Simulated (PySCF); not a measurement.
# BH₆NOSi: core binding energies at several levels of theory

How much do the core binding energies of BH₆NOSi (`NBO[SiH3]`) depend on the level of theory, and what does each level cost?

Programs: PySCF 2.14.0, with density-fitted response routines of our own. Each step states its level of theory. These are calculated values for one molecule in the gas phase, unless marked as measured. Atoms count from 0, in the outputs and in this text.

## (1) The molecule as given

10 atoms, charge 0, multiplicity 1; geometry from: GFN2-xTB. The atoms were then displaced at random by about 0.01 Å, so the start is not that level's minimum.

Bonds of the start (Å): N0–B1 1.36, B1–O2 1.33, O2–Si3 1.64, N0–H4 1.02, N0–H5 1.03, B1–H6 1.17, Si3–H7 1.46, Si3–H8 1.46, Si3–H9 1.48.

## (2) Geometry optimisation at PBE0-D3(BJ)/def2-SVP

The job: settings as JSON, then the geometry in Å.

```
{"job": {"xc": "PBE0", "basis": "def2-SVP", "d3": "d3bj", "grid": 1, "shake": 0.01, "kind": "geom"}, "charge": 0, "multiplicity": 1}
N     -1.786110    -0.126610    -0.126600
B     -0.755620    -0.983220     0.110700
O      0.467930    -0.531590     0.346530
Si     1.650570     0.587380     0.572820
H     -2.752820    -0.398910    -0.320580
H     -1.690860     0.902480    -0.141440
H     -0.935920    -2.139930     0.105420
H      2.414630     0.643180    -0.665060
H      2.390620     0.116700     1.741500
H      1.048010     1.909600     0.870700
```

Command:

```
OMP_NUM_THREADS=1 python probes_run.py task.json out
```

The driver reads the jobs from task.json and runs them one after another.

Log:

```text
step   0  E = -447.52499893  max force = 0.046802
step   1  E = -447.53110779  max force = 0.009020
step   2  E = -447.53165235  max force = 0.004496
step   3  E = -447.53202437  max force = 0.002596
step   4  E = -447.53202053  max force = 0.005678
step   5  E = -447.53234054  max force = 0.002237
step   6  E = -447.53249588  max force = 0.001591
step   7  E = -447.53264098  max force = 0.001639
step   8  E = -447.53272914  max force = 0.001143
step   9  E = -447.53275010  max force = 0.000724
step  10  E = -447.53276639  max force = 0.000367
step  11  E = -447.53277130  max force = 0.000208
optimisation converged
```

Run time: 30 s. Hardware: 1 thread of Arm Neoverse V1, shared host; peak memory 0.37 GiB.

Along the way:

```
step  energy from step 0 (eV)  largest force component (eV/Å)
   0                   0.0000                          2.4067
   1                  -0.1662                          0.4638
   2                  -0.1810                          0.2312
   3                  -0.1912                          0.1335
   4                  -0.1911                          0.2920
   5                  -0.1998                          0.1150
   6                  -0.2040                          0.0818
   7                  -0.2080                          0.0843
   8                  -0.2103                          0.0588
   9                  -0.2109                          0.0372
  10                  -0.2114                          0.0189
  11                  -0.2115                          0.0107
```

Close pairs (by a distance rule), those that changed most:

```
  bond  before (Å)  after (Å)  change (Å)
 B1–O2       1.325      1.371      +0.046
 B1–H6       1.171      1.211      +0.041
 N0–B1       1.361      1.402      +0.041
Si3–H7       1.456      1.491      +0.036
Si3–H8       1.461      1.489      +0.028
 N0–H5       1.034      1.012      -0.022
Si3–H9       1.483      1.499      +0.016
O2–Si3       1.644      1.658      +0.014
```

The final coordinates are the input of the step that follows.

```
                         at the end point                 value
  point group (found at 0.08 Å tolerance)                    C1
rotational constants (GHz, main isotopes)  16.255, 3.221, 2.777
                        dipole moment (D)                  2.22
```

## (3) X-ray photoelectron lines: SCAN, X2C

The job: settings as JSON, then the geometry in Å.

```
{"job": {"kind": "xps"}, "charge": 0, "multiplicity": 1}
N     -1.716258    -0.082111    -0.031895
B     -0.719461    -1.060116     0.087044
O      0.595184    -0.756711     0.332124
Si     1.562271     0.575909     0.525898
H     -2.679811    -0.327954    -0.207819
H     -1.554600     0.912716     0.058388
H     -1.022632    -2.227234    -0.029285
H      2.394124     0.772146    -0.696283
H      2.445802     0.358463     1.705009
H      0.744654     1.811591     0.753249
```

Method: delta-SCF UKS SCAN, pcX-2 on the ionised atom, pcseg-1 elsewhere, spin-free X2C.

Log:

```text
ground state, core basis on atom 0 (N), 121 functions
  cycle   1  E = -448.48390129  |g| = 7.51e-01
  cycle   2  E = -448.17417741  |g| = 1.45e+00
  cycle   3  E = -448.58954334  |g| = 1.75e-01
  cycle   4  E = -448.59457555  |g| = 8.05e-02
  cycle   5  E = -448.59588241  |g| = 1.30e-02
  cycle   6  E = -448.59592322  |g| = 3.97e-03
  cycle   7  E = -448.59592813  |g| = 7.89e-04
  cycle   8  E = -448.59592732  |g| = 1.22e-04
  E(ground) = -448.63270562 Eh
hole in N 1s of atom 0
  cycle   1  E = -433.01584482  |g| = 1.86e+00
  cycle   2  E = -432.51693735  |g| = 1.98e+00
  cycle   3  E = -433.64011381  |g| = 4.31e-01
  cycle   4  E = -433.64135451  |g| = 4.07e-01
  cycle   5  E = -433.70499225  |g| = 3.92e-02
  cycle   6  E = -433.70558440  |g| = 5.46e-03
  cycle   7  E = -433.70560079  |g| = 2.68e-03
  cycle   8  E = -433.70560464  |g| = 8.11e-04
  cycle   9  E = -433.70560486  |g| = 2.54e-04
  E(ion) = -433.74110562 Eh   <S^2> = 0.7635   hole on atom = 1.000   binding energy = 405.221 eV
ground state, core basis on atom 1 (B), 121 functions
  cycle   1  E = -448.57899186  |g| = 5.11e-02
  cycle   2  E = -448.57894129  |g| = 3.18e-02
  cycle   3  E = -448.57909291  |g| = 1.97e-02
  cycle   4  E = -448.57916023  |g| = 8.04e-03
  cycle   5  E = -448.57917291  |g| = 3.89e-04
  E(ground) = -448.61928310 Eh
hole in B 1s of atom 1
  cycle   1  E = -440.95819058  |g| = 1.17e+00
  cycle   2  E = -439.26342282  |g| = 1.83e+00
  cycle   3  E = -441.23894459  |g| = 4.04e-01
  cycle   4  E = -441.31047006  |g| = 2.94e-01
  cycle   5  E = -441.33871958  |g| = 1.71e-01
  cycle   6  E = -441.35141880  |g| = 4.17e-02
  cycle   7  E = -441.35205010  |g| = 1.67e-02
  cycle   8  E = -441.35222755  |g| = 6.51e-03
  cycle   9  E = -441.35229077  |g| = 3.63e-03
  cycle  10  E = -441.35232360  |g| = 1.50e-03
  cycle  11  E = -441.35232972  |g| = 5.83e-04
  cycle  12  E = -441.35232999  |g| = 1.19e-04
  E(ion) = -441.39292682 Eh   <S^2> = 0.7959   hole on atom = 1.000   binding energy = 196.639 eV
ground state, core basis on atom 2 (O), 121 functions
  cycle   1  E = -448.61578885  |g| = 1.10e-01
  cycle   2  E = -448.61362347  |g| = 1.27e-01
  cycle   3  E = -448.61601995  |g| = 5.14e-02
  cycle   4  E = -448.61647118  |g| = 7.04e-03
  cycle   5  E = -448.61648443  |g| = 1.38e-03
  cycle   6  E = -448.61648255  |g| = 1.74e-04
  E(ground) = -448.65259307 Eh
hole in O 1s of atom 2
  cycle   1  E = -428.01881319  |g| = 2.23e+00
  cycle   2  E = -427.55784674  |g| = 2.19e+00
  cycle   3  E = -428.76349056  |g| = 4.64e-01
  cycle   4  E = -428.77547630  |g| = 3.68e-01
  cycle   5  E = -428.84193816  |g| = 5.13e-02
  cycle   6  E = -428.84311226  |g| = 7.77e-03
  cycle   7  E = -428.84313834  |g| = 2.83e-03
  cycle   8  E = -428.84314216  |g| = 8.88e-04
  cycle   9  E = -428.84314295  |g| = 2.21e-04
  E(ion) = -428.87997767 Eh   <S^2> = 0.7617   hole on atom = 1.000   binding energy = 538.040 eV
ground state, core basis on atom 3 (Si), 132 functions
  cycle   1  E = -448.68133947  |g| = 3.06e-01
  cycle   2  E = -448.67636764  |g| = 1.97e-01
  cycle   3  E = -448.67649405  |g| = 1.89e-01
  cycle   4  E = -448.68330846  |g| = 1.82e-02
  cycle   5  E = -448.68336514  |g| = 5.29e-03
  cycle   6  E = -448.68337279  |g| = 6.94e-04
  cycle   7  E = -448.68337267  |g| = 2.02e-04
  E(ground) = -448.68077386 Eh
hole in Si 1s of atom 3
  cycle   1  E = -379.73290596  |g| = 4.35e+00
  cycle   2  E = -378.28506091  |g| = 2.44e+00
  cycle   3  E = -378.16552994  |g| = 2.17e+00
  cycle   4  E = -380.62345066  |g| = 5.58e-01
  cycle   5  E = -380.67593653  |g| = 5.18e-01
  cycle   6  E = -380.77430326  |g| = 8.89e-02
  cycle   7  E = -380.77819175  |g| = 3.88e-02
  cycle   8  E = -380.77889355  |g| = 1.59e-02
  cycle   9  E = -380.77901047  |g| = 3.52e-03
  cycle  10  E = -380.77901666  |g| = 5.09e-04
  cycle  11  E = -380.77901676  |g| = 1.06e-04
  E(ion) = -380.78508165 Eh   <S^2> = 0.7523   hole on atom = 1.000   binding energy = 1847.536 eV
hole in Si 2p of atom 3
  cycle   1  E = -444.39425280  |g| = 1.23e+00
  cycle   2  E = -443.72111564  |g| = 1.33e+00
  cycle   3  E = -444.52084388  |g| = 5.89e-01
  cycle   4  E = -444.69683322  |g| = 1.30e-01
  cycle   5  E = -444.70132345  |g| = 1.18e-01
  cycle   6  E = -444.70685858  |g| = 4.13e-02
  cycle   7  E = -444.70753456  |g| = 1.13e-02
  cycle   8  E = -444.70759752  |g| = 4.46e-03
  cycle   9  E = -444.70761390  |g| = 1.66e-03
  cycle  10  E = -444.70761892  |g| = 5.67e-04
  cycle  11  E = -444.70761893  |g| = 1.95e-04
  E(ion) = -444.71640842 Eh   <S^2> = 0.7515   hole on atom = 1.003   binding energy = 107.876 eV
  2p3/2 = 107.632 eV   2p1/2 = 108.257 eV
```

Wall time 21 s (1 thread of Arm Neoverse V1, shared host); peak memory 0.39 GiB.

Binding energies by hole, beside the orbital energy of the ground state; the difference holds orbital relaxation and, for a density functional, its self-interaction error:

```
       hole  stands for                environment  ΔSCF (eV; 2p as the shell's mean)  −ε (eV)   ⟨S²⟩
  N1s on N0          N0  nitrogen bonded to B, 2 H                             405.22    385.8  0.763
  B1s on B1          B1    boron bonded to N, O, H                             196.64    180.5  0.796
  O1s on O2          O2     oxygen bonded to B, Si                             538.04    516.5  0.762
Si1s on Si3         Si3   silicon bonded to O, 3 H                            1847.54   1794.0  0.752
Si2p on Si3         Si3   silicon bonded to O, 3 H                             107.84     96.8  0.752
```

With the spin-orbit splitting: Si3 2p3/2 107.63, 2p1/2 108.26 eV. The table gives each 2p level as the mean over the whole 2p shell (two parts 2p3/2, one part 2p1/2), which differs a little from the single hole in the log.

## (4) X-ray photoelectron lines: B3LYP, X2C

Same as in step 3 but for these lines:

```diff
@@ -1,2 +1,2 @@
-{"job": {"kind": "xps"}, "charge": 0, "multiplicity": 1}
+{"job": {"kind": "xps", "xc": "B3LYP"}, "charge": 0, "multiplicity": 1}
 N     -1.716258    -0.082111    -0.031895
```

Level: delta-SCF UKS B3LYP, pcX-2 on the ionised atom, pcseg-1 elsewhere, spin-free X2C.

Log:

```text
ground state, core basis on atom 0 (N), 121 functions
  cycle   1  E = -448.59436018  |g| = 7.48e-01
  cycle   2  E = -448.36930605  |g| = 1.31e+00
  cycle   3  E = -448.70046671  |g| = 1.27e-01
  cycle   4  E = -448.70286286  |g| = 6.56e-02
  cycle   5  E = -448.70369850  |g| = 8.93e-03
  cycle   6  E = -448.70371651  |g| = 1.86e-03
  cycle   7  E = -448.70371793  |g| = 2.48e-04
  E(ground) = -448.70343780 Eh
hole in N 1s of atom 0
  cycle   1  E = -433.13213167  |g| = 1.87e+00
  cycle   2  E = -432.76369689  |g| = 1.92e+00
  cycle   3  E = -433.77774532  |g| = 3.28e-01
  cycle   4  E = -433.78597869  |g| = 2.75e-01
  cycle   5  E = -433.81427507  |g| = 2.27e-02
  cycle   6  E = -433.81446729  |g| = 2.51e-03
  cycle   7  E = -433.81447164  |g| = 9.19e-04
  cycle   8  E = -433.81447214  |g| = 3.68e-04
  E(ion) = -433.81417206 Eh   <S^2> = 0.7579   hole on atom = 1.000   binding energy = 405.158 eV
ground state, core basis on atom 1 (B), 121 functions
  cycle   1  E = -448.69022646  |g| = 3.44e-02
  cycle   2  E = -448.69024695  |g| = 1.26e-02
  cycle   3  E = -448.69027183  |g| = 8.17e-03
  cycle   4  E = -448.69028725  |g| = 1.75e-03
  cycle   5  E = -448.69028755  |g| = 2.18e-04
  E(ground) = -448.69020867 Eh
hole in B 1s of atom 1
  cycle   1  E = -441.05315275  |g| = 1.17e+00
  cycle   2  E = -439.96099866  |g| = 1.68e+00
  cycle   3  E = -441.38643905  |g| = 3.18e-01
  cycle   4  E = -441.43931293  |g| = 1.70e-01
  cycle   5  E = -441.44570246  |g| = 1.21e-01
  cycle   6  E = -441.45188053  |g| = 1.01e-02
  cycle   7  E = -441.45195025  |g| = 3.59e-03
  cycle   8  E = -441.45196283  |g| = 2.33e-03
  cycle   9  E = -441.45196935  |g| = 1.14e-03
  cycle  10  E = -441.45197283  |g| = 3.07e-04
  E(ion) = -441.45188324 Eh   <S^2> = 0.7637   hole on atom = 1.000   binding energy = 196.965 eV
ground state, core basis on atom 2 (O), 121 functions
  cycle   1  E = -448.72309711  |g| = 7.08e-02
  cycle   2  E = -448.72274536  |g| = 5.67e-02
  cycle   3  E = -448.72309508  |g| = 3.71e-02
  cycle   4  E = -448.72332626  |g| = 3.52e-03
  cycle   5  E = -448.72332975  |g| = 6.70e-04
  cycle   6  E = -448.72332949  |g| = 1.59e-04
  E(ground) = -448.72339619 Eh
hole in O 1s of atom 2
  cycle   1  E = -428.14068998  |g| = 2.24e+00
  cycle   2  E = -427.81193233  |g| = 2.14e+00
  cycle   3  E = -428.91792873  |g| = 3.55e-01
  cycle   4  E = -428.93173662  |g| = 2.55e-01
  cycle   5  E = -428.96063570  |g| = 2.95e-02
  cycle   6  E = -428.96096367  |g| = 3.23e-03
  cycle   7  E = -428.96096744  |g| = 1.16e-03
  cycle   8  E = -428.96096770  |g| = 2.50e-04
  E(ion) = -428.96090838 Eh   <S^2> = 0.7564   hole on atom = 1.000   binding energy = 537.765 eV
ground state, core basis on atom 3 (Si), 132 functions
  cycle   1  E = -448.76429671  |g| = 1.77e-01
  cycle   2  E = -448.76326280  |g| = 1.07e-01
  cycle   3  E = -448.76379362  |g| = 8.57e-02
  cycle   4  E = -448.76512531  |g| = 1.14e-02
  cycle   5  E = -448.76514497  |g| = 2.37e-03
  cycle   6  E = -448.76514619  |g| = 3.03e-04
  E(ground) = -448.76497626 Eh
hole in Si 1s of atom 3
  cycle   1  E = -379.85405480  |g| = 4.38e+00
  cycle   2  E = -380.15793069  |g| = 2.02e+00
  cycle   3  E = -380.73430762  |g| = 6.15e-01
  cycle   4  E = -380.87741716  |g| = 3.14e-01
  cycle   5  E = -380.91125412  |g| = 1.21e-01
  cycle   6  E = -380.91729977  |g| = 1.68e-02
  cycle   7  E = -380.91738555  |g| = 8.91e-03
  cycle   8  E = -380.91741910  |g| = 1.59e-03
  cycle   9  E = -380.91742007  |g| = 2.55e-04
  E(ion) = -380.91727102 Eh   <S^2> = 0.7517   hole on atom = 1.000   binding energy = 1846.230 eV
hole in Si 2p of atom 3
  cycle   1  E = -444.48504701  |g| = 1.22e+00
  cycle   2  E = -444.51282396  |g| = 9.56e-01
  cycle   3  E = -444.77985442  |g| = 2.14e-01
  cycle   4  E = -444.79544844  |g| = 1.19e-01
  cycle   5  E = -444.80039091  |g| = 3.24e-02
  cycle   6  E = -444.80083920  |g| = 8.06e-03
  cycle   7  E = -444.80086643  |g| = 2.06e-03
  cycle   8  E = -444.80086748  |g| = 4.47e-04
  E(ion) = -444.80071213 Eh   <S^2> = 0.7518   hole on atom = 1.002   binding energy = 107.873 eV
  2p3/2 = 107.633 eV   2p1/2 = 108.253 eV
```

It took 21 s on 1 thread of Arm Neoverse V1, shared host; peak memory 0.45 GiB.

The holes in one table. −ε is the ground-state orbital energy:

```
       hole  stands for                environment  ΔSCF (eV; 2p as the shell's mean)  −ε (eV)   ⟨S²⟩
  N1s on N0          N0  nitrogen bonded to B, 2 H                             405.16    389.6  0.758
  B1s on B1          B1    boron bonded to N, O, H                             196.96    184.1  0.764
  O1s on O2          O2     oxygen bonded to B, Si                             537.76    520.7  0.756
Si1s on Si3         Si3   silicon bonded to O, 3 H                            1846.23   1803.5  0.752
Si2p on Si3         Si3   silicon bonded to O, 3 H                             107.84     99.3  0.752
```

With the spin-orbit splitting: Si3 2p3/2 107.63, 2p1/2 108.25 eV. The table gives each 2p level as the mean over the whole 2p shell (two parts 2p3/2, one part 2p1/2), which differs a little from the single hole in the log.

## (5) Core holes by ΔSCF: PBE0, X2C

Same as in step 4 but for these lines:

```diff
@@ -1,2 +1,2 @@
-{"job": {"kind": "xps", "xc": "B3LYP"}, "charge": 0, "multiplicity": 1}
+{"job": {"kind": "xps", "xc": "PBE0"}, "charge": 0, "multiplicity": 1}
 N     -1.716258    -0.082111    -0.031895
```

With the program's defaults for keys left out, this is: delta-SCF UKS PBE0, pcX-2 on the ionised atom, pcseg-1 elsewhere, spin-free X2C.

Log:

```text
ground state, core basis on atom 0 (N), 121 functions
  cycle   1  E = -448.26902568  |g| = 6.70e-01
  cycle   2  E = -448.13327862  |g| = 1.07e+00
  cycle   3  E = -448.35626791  |g| = 1.01e-01
  cycle   4  E = -448.35779967  |g| = 4.93e-02
  cycle   5  E = -448.35827322  |g| = 7.38e-03
  cycle   6  E = -448.35828707  |g| = 1.39e-03
  cycle   7  E = -448.35828663  |g| = 1.95e-04
  E(ground) = -448.35813354 Eh
hole in N 1s of atom 0
  cycle   1  E = -432.80319233  |g| = 1.86e+00
  cycle   2  E = -432.56368938  |g| = 1.79e+00
  cycle   3  E = -433.45648072  |g| = 3.00e-01
  cycle   4  E = -433.46759822  |g| = 2.28e-01
  cycle   5  E = -433.48702775  |g| = 1.93e-02
  cycle   6  E = -433.48717100  |g| = 2.32e-03
  cycle   7  E = -433.48717541  |g| = 8.68e-04
  cycle   8  E = -433.48717686  |g| = 3.26e-04
  E(ion) = -433.48700977 Eh   <S^2> = 0.7597   hole on atom = 1.000   binding energy = 404.664 eV
ground state, core basis on atom 1 (B), 121 functions
  cycle   1  E = -448.34431987  |g| = 4.69e-02
  cycle   2  E = -448.34431974  |g| = 1.71e-02
  cycle   3  E = -448.34433405  |g| = 1.53e-02
  cycle   4  E = -448.34438433  |g| = 2.24e-03
  cycle   5  E = -448.34438553  |g| = 4.03e-04
  E(ground) = -448.34439671 Eh
hole in B 1s of atom 1
  cycle   1  E = -440.73406997  |g| = 1.17e+00
  cycle   2  E = -440.00555402  |g| = 1.49e+00
  cycle   3  E = -441.07628430  |g| = 3.05e-01
  cycle   4  E = -441.12624713  |g| = 1.16e-01
  cycle   5  E = -441.12929189  |g| = 7.90e-02
  cycle   6  E = -441.13168023  |g| = 1.93e-02
  cycle   7  E = -441.13186293  |g| = 6.76e-03
  cycle   8  E = -441.13190272  |g| = 2.42e-03
  cycle   9  E = -441.13192519  |g| = 1.31e-03
  cycle  10  E = -441.13193058  |g| = 3.40e-04
  E(ion) = -441.13192286 Eh   <S^2> = 0.7724   hole on atom = 1.000   binding energy = 196.261 eV
ground state, core basis on atom 2 (O), 121 functions
  cycle   1  E = -448.37840597  |g| = 9.23e-02
  cycle   2  E = -448.37819123  |g| = 4.71e-02
  cycle   3  E = -448.37819971  |g| = 4.78e-02
  cycle   4  E = -448.37859455  |g| = 2.32e-03
  cycle   5  E = -448.37859522  |g| = 4.44e-04
  E(ground) = -448.37871518 Eh
hole in O 1s of atom 2
  cycle   1  E = -427.80983982  |g| = 2.24e+00
  cycle   2  E = -427.60096071  |g| = 2.03e+00
  cycle   3  E = -428.59852221  |g| = 3.23e-01
  cycle   4  E = -428.61469306  |g| = 2.07e-01
  cycle   5  E = -428.63363222  |g| = 2.52e-02
  cycle   6  E = -428.63386863  |g| = 2.61e-03
  cycle   7  E = -428.63387182  |g| = 1.06e-03
  cycle   8  E = -428.63387253  |g| = 2.72e-04
  E(ion) = -428.63384823 Eh   <S^2> = 0.7576   hole on atom = 1.000   binding energy = 537.285 eV
ground state, core basis on atom 3 (Si), 132 functions
  cycle   1  E = -448.41830856  |g| = 2.19e-01
  cycle   2  E = -448.41720471  |g| = 1.08e-01
  cycle   3  E = -448.41729403  |g| = 1.02e-01
  cycle   4  E = -448.41920349  |g| = 8.50e-03
  cycle   5  E = -448.41921425  |g| = 1.87e-03
  cycle   6  E = -448.41921539  |g| = 2.11e-04
  E(ground) = -448.41912965 Eh
hole in Si 1s of atom 3
  cycle   1  E = -379.54011103  |g| = 4.38e+00
  cycle   2  E = -379.99930787  |g| = 1.86e+00
  cycle   3  E = -380.47584745  |g| = 5.27e-01
  cycle   4  E = -380.57386334  |g| = 2.72e-01
  cycle   5  E = -380.60048437  |g| = 8.89e-02
  cycle   6  E = -380.60381879  |g| = 1.22e-02
  cycle   7  E = -380.60386662  |g| = 5.97e-03
  cycle   8  E = -380.60388225  |g| = 1.10e-03
  cycle   9  E = -380.60388308  |g| = 2.16e-04
  E(ion) = -380.60381795 Eh   <S^2> = 0.7518   hole on atom = 1.000   binding energy = 1845.349 eV
hole in Si 2p of atom 3
  cycle   1  E = -444.15278730  |g| = 1.22e+00
  cycle   2  E = -444.23586095  |g| = 8.71e-01
  cycle   3  E = -444.45230380  |g| = 1.87e-01
  cycle   4  E = -444.46420171  |g| = 1.00e-01
  cycle   5  E = -444.46777892  |g| = 2.64e-02
  cycle   6  E = -444.46807994  |g| = 5.99e-03
  cycle   7  E = -444.46809416  |g| = 1.62e-03
  cycle   8  E = -444.46809619  |g| = 4.39e-04
  E(ion) = -444.46802018 Eh   <S^2> = 0.7523   hole on atom = 1.002   binding energy = 107.515 eV
  2p3/2 = 107.275 eV   2p1/2 = 107.893 eV
```

Run time: 20 s. Hardware: 1 thread of Arm Neoverse V1, shared host; peak memory 0.45 GiB.

The holes in one table. −ε is the ground-state orbital energy:

```
       hole  stands for                environment  ΔSCF (eV; 2p as the shell's mean)  −ε (eV)   ⟨S²⟩
  N1s on N0          N0  nitrogen bonded to B, 2 H                             404.66    391.4  0.760
  B1s on B1          B1    boron bonded to N, O, H                             196.26    185.0  0.772
  O1s on O2          O2     oxygen bonded to B, Si                             537.29    522.9  0.758
Si1s on Si3         Si3   silicon bonded to O, 3 H                            1845.35   1807.3  0.752
Si2p on Si3         Si3   silicon bonded to O, 3 H                             107.48    100.1  0.752
```

With the spin-orbit splitting: Si3 2p3/2 107.28, 2p1/2 107.89 eV. The table gives each 2p level as the mean over the whole 2p shell (two parts 2p3/2, one part 2p1/2), which differs a little from the single hole in the log.

[end of part 1 of 3]
